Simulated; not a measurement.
GaH8NSi, SMILES [SiH3][NH2+][GaH3-], an atomisation energy

Computed with an electronic-structure code, Python API.

Contents of `gah8nsi.xyz`:
```text
11

Si   -0.96750    0.93930   -0.52990
N    -0.52540   -0.66750   -0.05370
Ga    1.25620   -0.60850    0.54530
H    -2.33370    0.96610   -1.01820
H    -0.14270    1.45370   -1.64430
H    -0.91380    1.90930    0.60860
H    -1.12500   -0.99430    0.71500
H    -0.56790   -1.28610   -0.88150
H     1.40420    0.40400    1.86110
H     2.24400   -0.08510   -0.60550
H     1.73690   -2.08800    1.02360
```

The cells in order, each with its output:

**Cell 1**
```python
from collections import Counter

import dft as az

BASIS_SET = "def2-TZVP"
METHOD = "ccsd_t"
```

**Cell 2**
```python
def energy(molecule, charge=0, unpaired=0):
    calc = (
        molecule.calculation()
        .basis(gaussian=BASIS_SET)
        .correlation(METHOD)
    )
    if charge:
        calc = calc.charge(charge)
    if unpaired:
        calc = calc.spin("collinear", total=unpaired)
    report = calc.run(threads=1).report
    if report["published_state_doubts"]:
        print("  doubts:", report["published_state_doubts"])
    return report["free_energy_ev"]
```

**Cell 3**
```python
mol = az.Crystal.molecule_from_extxyz("gah8nsi.xyz")
```

**Cell 4**
```python
# unpaired electrons of the ground-state atoms
unpaired = {"Si": 2, "N": 3, "Ga": 1, "H": 1}
counts = Counter(site.symbol for site in mol.cartesian_sites)
atom_energy = {s: energy(az.Crystal.molecule().atom(s, (0, 0, 0)), 0, unpaired[s]) for s in counts}
whole = energy(mol, 0, 0)
for s, e in atom_energy.items():
    print(f"{s:2s} x{counts[s]}  {e:14.5f} eV")
print(f"GaH8NSi: {whole:.5f} eV")
split = sum(counts[s] * e for s, e in atom_energy.items()) - whole
print(f"atomisation energy (no zero-point term): {23.060548 * split:.1f} kcal/mol, {split / sum(counts.values()):.3f} eV an atom")
```
Output:
```text
Si x1     -7862.09723 eV
N  x1     -1483.45433 eV
Ga x1    -52338.70317 eV
H  x8       -13.60052 eV
GaH8NSi: -61822.89131 eV
atomisation energy (no zero-point term): 688.0 kcal/mol, 2.712 eV an atom
```

688.0 kcal/mol from the electronic energies, without the zero-point term.

Reading the output:
- Total energies depend on the basis set; only differences at equal settings carry meaning.
- The geometry is a force-field or estimated start, not a minimum of this method, and the basis set is short of its limit. All parts are taken at fixed geometry, without zero-point energy.
- Finished in 86 s on 1 thread of Arm Neoverse V1, with other jobs on the host, peak memory 1.4 GiB.
